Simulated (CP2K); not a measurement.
# BLYP-D3(BJ)/DZVP-MOLOPT-SR-GTH (core potential) run of C6H10O (cyclohexanone), part 2 of 2

CP2K 2026.2. Earlier steps stand in the parts before.

## Step 3: The distorted shape

File molecule.xyz:

```xyz
17

O     -0.623638    -1.885505     1.774854
C     -0.192678    -0.901745     1.225384
C      1.154912    -0.878175     0.545554
C      1.062352    -0.307835    -0.870256
C      0.362112     1.042435    -0.882516
C     -1.024148     0.944765    -0.264106
C     -0.964338     0.394085     1.161214
H      1.569492    -1.886905     0.559764
H      1.811982    -0.236035     1.146904
H      2.064092    -0.228415    -1.300846
H      0.422850    -1.114500    -1.597710
H      0.291282     1.419965    -1.906486
H      0.961922     1.770005    -0.321346
H     -1.516258     1.920995    -0.260726
H     -1.647768     0.283855    -0.877056
H     -1.956218     0.229705     1.584014
H     -0.441358     1.116735     1.801524
```

File calc.inp:

```
&GLOBAL
  PROJECT_NAME calc
  RUN_TYPE ENERGY
  PRINT_LEVEL MEDIUM
&END

&FORCE_EVAL
  METHOD Quickstep
  &DFT
    BASIS_SET_FILE_NAME BASIS_MOLOPT
    POTENTIAL_FILE_NAME GTH_POTENTIALS
    &QS
      METHOD GPW
      EPS_DEFAULT 1.0E-10
    &END
    &MGRID
      CUTOFF 400
      REL_CUTOFF 50
      NGRIDS 4
    &END
    &POISSON
      PERIODIC NONE
      POISSON_SOLVER MULTIPOLE
    &END
    &SCF
      SCF_GUESS ATOMIC
      EPS_SCF 1.0E-06
      MAX_SCF 30
      &OT
        MINIMIZER DIIS
        PRECONDITIONER FULL_SINGLE_INVERSE
      &END
      &OUTER_SCF
        EPS_SCF 1.0E-06
        MAX_SCF 10
      &END
    &END
    &XC
      &XC_FUNCTIONAL BLYP
      &END
      &VDW_POTENTIAL
        POTENTIAL_TYPE PAIR_POTENTIAL
        &PAIR_POTENTIAL
          TYPE DFTD3(BJ)
          PARAMETER_FILE_NAME dftd3.dat
          REFERENCE_FUNCTIONAL BLYP
          R_CUTOFF 15
        &END
      &END
    &END
    &PRINT
      &MOMENTS
        PERIODIC F
        REFERENCE COM
        MAX_MOMENT 1
      &END
      &MO_CUBES
        NLUMO 5
        NHOMO -1
        WRITE_CUBE F
      &END
      &HIRSHFELD OFF
      &END
    &END
  &END
  &SUBSYS
    &CELL
      ABC 11 10.8 10.7
      PERIODIC NONE
    &END
    &TOPOLOGY
      COORD_FILE_NAME molecule.xyz
      COORD_FILE_FORMAT XYZ
      &CENTER_COORDINATES
      &END
    &END
    &KIND O
      BASIS_SET DZVP-MOLOPT-SR-GTH-q6
      POTENTIAL GTH-BLYP-q6
    &END
    &KIND C
      BASIS_SET DZVP-MOLOPT-SR-GTH-q4
      POTENTIAL GTH-BLYP-q4
    &END
    &KIND H
      BASIS_SET DZVP-MOLOPT-SR-GTH-q1
      POTENTIAL GTH-BLYP-q1
    &END
  &END
&END
```

On the command line:

```console
$ OMP_NUM_THREADS=1 cp2k.psmp -i calc.inp -o calc.out
```

What it wrote:

```text
CP2K| version string:                                       CP2K version 2026.2
 CP2K| Input file name                                                  calc.inp

 GLOBAL| Basis set file name                                        BASIS_MOLOPT
 GLOBAL| Potential file name                                      GTH_POTENTIALS
 GLOBAL| Coordinate file name                                       molecule.xyz
 GLOBAL| Method name                                                        CP2K
 GLOBAL| Project name                                                       calc
 GLOBAL| Run type                                                         ENERGY
 GLOBAL| FFT library                                                       FFTW3
 GLOBAL| Diagonalization library                                       ScaLAPACK
 GLOBAL| Global print level                                               MEDIUM
 GLOBAL| Total number of message passing processes                             1
 GLOBAL| Number of threads for this process                                    1
 GLOBAL| CPU model name                     Intel(R) Xeon(R) Processor @ 2.70GHz

 CELL| Volume [angstrom^3]:                                          1271.160000
 CELL| Vector a [angstrom]:      11.000     0.000     0.000   |a| =    11.000000
 CELL| Vector b [angstrom]:       0.000    10.800     0.000   |b| =    10.800000
 CELL| Vector c [angstrom]:       0.000     0.000    10.700   |c| =    10.700000
 CELL| Angle (b,c), alpha [degree]:                                    90.000000
 CELL| Angle (a,c), beta  [degree]:                                    90.000000
 CELL| Angle (a,b), gamma [degree]:                                    90.000000
 CELL| Numerically orthorhombic:                                             YES
 CELL| Periodicity                                                          NONE

 GENERATE|  Preliminary Number of Bonds generated:                             0
 GENERATE|  Achieved consistency in connectivity generation.

 PW_GRID| Information for grid number                                          1
 PW_GRID| Cutoff [a.u.]                                                     26.3
 PW_GRID| spherical cutoff:                                                   NO
 PW_GRID|   Bounds   1              0      49                Points:          50
 PW_GRID|   Bounds   2              0      49                Points:          50
 PW_GRID|   Bounds   3              0      49                Points:          50
 PW_GRID| Volume element (a.u.^3)  0.6863E-01     Volume (a.u.^3)      8578.2130
 PW_GRID| Grid span                                                    HALFSPACE

 DFT| Spin restricted Kohn-Sham (RKS) calculation                            RKS
 DFT| Multiplicity                                                             1
 DFT| Number of spin states                                                    1
 DFT| Charge                                                                   0
 DFT| Self-interaction correction (SIC)                                       NO
 DFT| Cutoffs: density                                              1.000000E-10
 DFT|          gradient                                             1.000000E-10
 DFT|          tau                                                  1.000000E-10
 DFT|          cutoff_smoothing_range                               0.000000E+00
 DFT| XC density smoothing                                                  NONE
 DFT| XC derivatives                                                          PW

 FUNCTIONAL| BECKE88:
 FUNCTIONAL| LYP:

 vdW POTENTIAL|                                                   Pair Potential
 vdW POTENTIAL|          DFT-D3 (Version 3.1)
 vdW POTENTIAL|          Potential Form: S. Grimme et al, JCP 132: 154104 (2010)
 vdW POTENTIAL|          BJ Damping: S. Grimme et al, JCC 32: 1456 (2011)
 vdW POTENTIAL|          Cutoff Radius [Bohr]:                             28.35
 vdW POTENTIAL|          s6 Scaling Factor:                               1.0000
 vdW POTENTIAL|          a1 Damping Factor:                               0.4298
 vdW POTENTIAL|          s8 Scaling Factor:                               2.6996
 vdW POTENTIAL|          a2 Damping Factor:                               4.2359
 vdW POTENTIAL|          Cutoff for CN calculation:                   0.1000E-05

 QS| Method:                                                                 GPW
 QS| Density plane wave grid type                        NON-SPHERICAL FULLSPACE
 QS| Number of grid levels:                                                    4
 QS| Density cutoff [a.u.]:                                                200.0
 QS| Multi grid cutoff [a.u.]: 1) grid level                               200.0
 QS|                           2) grid level                                66.7
 QS|                           3) grid level                                22.2
 QS|                           4) grid level                                 7.4
 QS| Grid level progression factor:                                          3.0
 QS| Relative density cutoff [a.u.]:                                        25.0
 QS| Interaction thresholds: eps_pgf_orb:                                1.0E-05
 QS|                         eps_filter_matrix:                          0.0E+00
 QS|                         eps_core_charge:                            1.0E-12
 QS|                         eps_rho_gspace:                             1.0E-10
 QS|                         eps_rho_rspace:                             1.0E-10
 QS|                         eps_gvg_rspace:                             1.0E-05
[... 154 lines left out ...]
  Step     Update method      Time    Convergence         Total energy    Change
[... 1 line left out ...]
  Decoupling Energy:                                               0.0043674230
[... 1 line left out ...]
  Decoupling Energy:                                               0.0007759045
[... 1 line left out ...]
  Decoupling Energy:                                               0.0000576835
[... 1 line left out ...]
  Decoupling Energy:                                               0.0003490845
[... 1 line left out ...]
  Decoupling Energy:                                               0.0003474042
[... 1 line left out ...]
  Decoupling Energy:                                               0.0003298548
[... 1 line left out ...]
  Decoupling Energy:                                               0.0003247706
[... 1 line left out ...]
  Decoupling Energy:                                               0.0003658893
[... 1 line left out ...]
  Decoupling Energy:                                               0.0003483635
[... 1 line left out ...]
  Decoupling Energy:                                               0.0003554571
[... 1 line left out ...]
  Decoupling Energy:                                               0.0003447538
[... 1 line left out ...]
  Decoupling Energy:                                               0.0003416275
[... 1 line left out ...]
  Decoupling Energy:                                               0.0003416626
[... 1 line left out ...]
  Decoupling Energy:                                               0.0003414304
[... 1 line left out ...]
  Decoupling Energy:                                               0.0003420067
[... 1 line left out ...]
  Decoupling Energy:                                               0.0003419974
[... 1 line left out ...]
  Decoupling Energy:                                               0.0003414087
[... 1 line left out ...]
  Decoupling Energy:                                               0.0003410818
[... 1 line left out ...]
  Decoupling Energy:                                               0.0003406269
[... 1 line left out ...]
  Decoupling Energy:                                               0.0003404672
[... 1 line left out ...]
  Decoupling Energy:                                               0.0003404876
[... 1 line left out ...]
  Decoupling Energy:                                               0.0003404439
[... 1 line left out ...]
  Decoupling Energy:                                               0.0003405144
[... 1 line left out ...]
  Decoupling Energy:                                               0.0003404745
[... 1 line left out ...]
  Decoupling Energy:                                               0.0003404570
[... 1 line left out ...]
  Decoupling Energy:                                               0.0003404514
[... 1 line left out ...]
  Decoupling Energy:                                               0.0003404250
[... 1 line left out ...]
  Decoupling Energy:                                               0.0003404322
[... 1 line left out ...]
  Decoupling Energy:                                               0.0003404417
[... 1 line left out ...]
  Decoupling Energy:                                               0.0003404452
[... 11 lines left out ...]
  Core Hamiltonian energy:                                     42.31405010294522
  Hartree energy:                                              55.14399468855336
  Exchange-correlation energy:                                -17.45087191672425
  Dispersion energy:                                           -0.03199121803576
[... 1 line left out ...]
  Total energy:                                               -55.95515760665631

  outer SCF iter =    1 RMS gradient =   0.18E-05 energy =        -55.9551576067

  ----------------------------------- OT ---------------------------------------
  Minimizer      : DIIS                : direct inversion
                                         in the iterative subspace
                                         using   7 DIIS vectors
                                         safer DIIS on
  Preconditioner : FULL_SINGLE_INVERSE : inversion of
                                         H + eS - 2*(Sc)(c^T*H*c+const)(Sc)^T
  Precond_solver : DEFAULT
  stepsize       :    0.08000000                  energy_gap     :    0.08000000
  eps_taylor     :   0.10000E-15                  max_taylor     :             4
  ----------------------------------- OT ---------------------------------------

  Step     Update method      Time    Convergence         Total energy    Change
  ------------------------------------------------------------------------------
  Decoupling Energy:                                               0.0003404571
     1 OT DIIS     0.80E-01    6.3     0.00000229       -55.9551576079 -1.29E-09
  Decoupling Energy:                                               0.0003404562
     2 OT DIIS     0.80E-01    3.0     0.00000156       -55.9551576089 -9.44E-10
  Decoupling Energy:                                               0.0003404679
     3 OT DIIS     0.80E-01    3.1     0.00000062       -55.9551576097 -8.00E-10

  *** SCF run converged in     3 steps ***

  Electronic density on regular grids:        -39.9999999998        0.0000000002
  Core density on regular grids:               39.9999999971       -0.0000000029
  Total charge density on r-space grids:       -0.0000000027
  Total charge density g-space grids:          -0.0000000027

  Overlap energy of the core charge distribution:               0.00000296827173
  Self energy of the core charge distribution:               -135.93034223166660
  Core Hamiltonian energy:                                     42.31406369698573
  Hartree energy:                                              55.14398517854126
  Exchange-correlation energy:                                -17.45087600378830
  Dispersion energy:                                           -0.03199121803576

  Total energy:                                               -55.95515760969194

  outer SCF iter =    2 RMS gradient =   0.62E-06 energy =        -55.9551576097
  outer SCF loop converged in   2 iterations or   33 steps

 !-----------------------------------------------------------------------------!
                     Mulliken Population Analysis

 #  Atom  Element  Kind  Atomic population                           Net charge
       1     O        1          6.293512                             -0.293512
       2     C        2          3.713492                              0.286508
       3     C        2          4.176408                             -0.176408
[... 13 lines of this table left out ...]
      17     H        3          0.922834                              0.077166
 # Total charge                             40.000000                 -0.000000

 !-----------------------------------------------------------------------------!

 ELECTRIC/MAGNETIC MOMENTS
  Reference Point [Bohr]             10.22181458      9.72290246     10.94490574
  Charges
    Electronic=    -40.00000000    Core=    40.00000000    Total=    -0.00000000
  Dipoles are based on the traditional operator.
  Dipole moment [Debye]
    X=  0.1052123E+01 Y=  0.2575555E+01 Z= -0.1603989E+01  Total=      3.2114216

  Eigenvalues of the occupied subspace spin            1
 ---------------------------------------------
      -0.94253558     -0.75245147     -0.67784617     -0.65141516
      -0.55648291     -0.52212099     -0.46981381     -0.42289260
      -0.40350212     -0.39357624     -0.38534238     -0.36768011
      -0.35135225     -0.34474962     -0.31268495     -0.30445497
      -0.28499242     -0.28379381     -0.27983947     -0.18970834
 Fermi Energy [eV] :   -5.162226

  Using OT eigensolver for additional unoccupied orbitals spin            1
  Lowest Eigenvalues of the unoccupied subspace spin            1
 -----------------------------------------------------
 OT| Eigensolver reached convergence in 103 iterations
      -0.03909422      0.09188195      0.12533554      0.13310601
       0.13820632

 HOMO - LUMO gap [eV] :    4.098418

 ENERGY| Total FORCE_EVAL ( QS ) energy [hartree]            -55.955157609691938

 MEMORY| Estimated peak process memory [MiB]                                1040

 -------------------------------------------------------------------------------
 ----                             MULTIGRID INFO                            ----
 -------------------------------------------------------------------------------
 count for grid        1:          11485          cutoff [a.u.]          200.00
 count for grid        2:           5063          cutoff [a.u.]           66.67
 count for grid        3:           2921          cutoff [a.u.]           22.22
 count for grid        4:            792          cutoff [a.u.]            7.41
 total gridlevel count  :          20261

 -------------------------------------------------------------------------------
 -                                                                             -
 -                                T I M I N G                                  -
 -                                                                             -
 -------------------------------------------------------------------------------
 SUBROUTINE                       CALLS  ASD         SELF TIME        TOTAL TIME
                                MAXIMUM       AVERAGE  MAXIMUM  AVERAGE  MAXIMUM
 CP2K                                 1  1.0    0.047    0.047  121.654  121.654
 qs_energies                          1  2.0    0.000    0.000  120.234  120.234
 scf_env_do_scf                       1  3.0    0.001    0.001  118.115  118.115
 scf_env_do_scf_inner_loop           33  4.0    0.005    0.005  111.330  111.330
 qs_ks_update_qs_env                 35  5.0    0.001    0.001   95.636   95.636
 rebuild_ks_matrix                   33  6.0    0.000    0.000   95.629   95.629
 qs_ks_build_kohn_sham_matrix        33  7.0    0.012    0.012   95.629   95.629
 fft_wrap_pw1pw2                    567 10.3    0.022    0.022   77.383   77.383
 fft_wrap_pw1pw2_200                366 11.8    5.080    5.080   75.464   75.464
 qs_vxc_create                       33  8.0    0.002    0.002   66.078   66.078
 xc_vxc_pw_create                    33  9.0    0.988    0.988   66.076   66.076
 xc_pw_derive                       198 11.0    0.007    0.007   48.299   48.299
 fft3d_s                            568 12.3   36.720   36.720   36.737   36.737
 xc_pw_divergence                    33 10.0    0.004    0.004   33.538   33.538
 xc_rho_set_and_dset_create          33 10.0    2.819    2.819   30.882   30.882
 -------------------------------------------------------------------------------

 -------------------------------------------------------------------------------
```

Run time: 2.1 min. Hardware: 1 thread of Intel Xeon at 2.70GHz, shared host; peak memory 1.1 GiB.

## Step 4: What came out

This closing draws on all 2 parts.

At BLYP-D3(BJ)/DZVP-MOLOPT-SR-GTH (core potential):

| quantity | value |
| --- | --- |
| first shape: total energy | -55.96681 Eh |
| first shape: dipole moment | 3.21 D |
| first shape: HOMO energy | -5.16 eV |
| first shape: LUMO energy | -1.06 eV |
| first shape: HOMO–LUMO gap | 4.10 eV |
| first shape: dispersion energy | -84.19 kJ/mol |
| distorted shape: total energy | -55.95516 Eh |
| distorted shape: dipole moment | 3.21 D |
| distorted shape: HOMO energy | -5.16 eV |
| distorted shape: LUMO energy | -1.06 eV |
| distorted shape: HOMO–LUMO gap | 4.10 eV |
| distorted shape: dispersion energy | -83.99 kJ/mol |
| energy change with the C4–H11 bond stretched from 1.096 to 1.261 Å | 0.317 eV |

**Reading.** With the C4–H11 bond stretched from 1.096 to 1.261 Å the energy rises by 0.32 eV (30.6 kJ/mol). The first shape isn't relaxed at this level, so the change isn't measured from a minimum.
